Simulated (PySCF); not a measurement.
# SVWN5/STO-3G run of As2 (SMILES [As]#[As])

What is the vertical singlet–triplet gap of As2 at SVWN5/STO-3G? The job is set up through a Python script.

The results are computed with PySCF 2.14.0.

8 further runs of the same task are left out: 2 that didn't finish, 6 set aside as unsound or not needed.

**1. The system as given**

As2: 2 atoms, total charge 0, spin state singlet. As SMILES, `[As]#[As]`. Geometry: relaxed at PBE0-D4/def2-TZVP.

Bond lengths: As1–As2 2.089 Å.

**2. A single-point energy at SVWN5/STO-3G**

input.py reads:

```python
from pyscf import gto, dft

mol = gto.M(
    atom='''
As   0.000000   0.000000   0.002480
As   0.000000   0.000000   2.091490
''',
    max_memory=1860,
    spin=0,
    charge=0,
    verbose=3,
    basis='sto-3g',
)

mf = dft.RKS(mol, xc='svwn')
mf.grids.level = 5
mf.conv_tol = 1e-10
mf.kernel()
if not mf.converged:
    mf = mf.newton().run(mf.mo_coeff, mf.mo_occ)

energy = mf.e_tot
print(f'total energy: {energy:.8f} hartree')
```

Command:

```sh
$ OMP_NUM_THREADS=1 python input.py
```

What it wrote:

```text
converged SCF energy = -4414.20133735353
total energy: -4414.20133735 hartree
```

Run time: 1.4 s. Hardware: 1 thread of Arm Neoverse V2, shared host; peak memory 0.15 GiB.

**3. The triplet**

input.py reads:

```python
from pyscf import gto, dft

mol = gto.M(
    atom='''
As     0.000000     0.000000     0.004687
As     0.000000     0.000000     3.952343
''',
    basis='sto-3g',
    max_memory=1860,
    spin=2,
    verbose=3,
    charge=0,
    unit='bohr',
)

mf = dft.UKS(mol)
mf.xc = 'svwn'
mf.grids.level = 5
mf.conv_tol = 1e-10
mf.kernel()
if not mf.converged:
    mf = mf.newton().run(mf.mo_coeff, mf.mo_occ)

energy = mf.e_tot
print(f'total energy: {energy:.8f} hartree')
```

Command:

```sh
$ OMP_NUM_THREADS=1 python input.py
```

What it wrote:

```text
WARN: HOMO -0.496073550620456 >= LUMO -0.633576797694448

WARN: HOMO -0.0256528397166425 >= LUMO -0.10037117756129

WARN: HOMO -0.0296423617145221 >= LUMO -0.109798056859839

WARN: HOMO -0.0249072505917211 >= LUMO -0.11288255189321

WARN: HOMO -0.0153565779362566 >= LUMO -0.120871603407116

WARN: HOMO -0.0172390474600982 >= LUMO -0.119273451578067

WARN: HOMO -0.019055619308628 >= LUMO -0.11598142795397

WARN: HOMO -0.0261126434245128 >= LUMO -0.11197375247552

WARN: HOMO -0.0268805731143184 >= LUMO -0.111388702518315

WARN: HOMO -0.027800577090131 >= LUMO -0.107614602136963

WARN: HOMO -0.0310742697089751 >= LUMO -0.100635481856082

WARN: HOMO -0.0312275705576534 >= LUMO -0.115788411347504

WARN: HOMO -0.0304503140602249 >= LUMO -0.111148402783375

WARN: HOMO -0.0260400405500936 >= LUMO -0.112976694359631

WARN: HOMO -0.022566940865696 >= LUMO -0.112209951235911

WARN: HOMO -0.022708011496405 >= LUMO -0.112227241867659

WARN: HOMO -0.0226798781405471 >= LUMO -0.112213172297102

WARN: HOMO -0.0226616464864451 >= LUMO -0.112204427572225

converged SCF energy = -4414.08582482862  <S^2> = 2.0002901  2S+1 = 3.0001934
total energy: -4414.08582483 hartree
```

Wall time 3.6 s (1 thread of Arm Neoverse V2, shared host); peak memory 0.15 GiB.

**4. What came out**

At SVWN5/STO-3G:

| quantity | value |
| --- | --- |
| singlet: total energy | -4414.20134 Eh |
| singlet: dipole moment | 0.00 D |
| singlet: HOMO energy | -3.66 eV |
| singlet: LUMO energy | 0.09 eV |
| singlet: HOMO–LUMO gap | 3.75 eV |
| triplet: total energy | -4414.08582 Eh |
| triplet: dipole moment | 0.00 D |
| triplet: HOMO energy (highest over α and β) | -0.62 eV |
| triplet: ⟨S²⟩ | 2.000 |
| vertical energy of the triplet above the singlet | 3.143 eV |

In words: At this shape the triplet lies 3.14 eV (303 kJ/mol) above the singlet. In a minimal basis such a difference can be off by several eV, whatever the method.
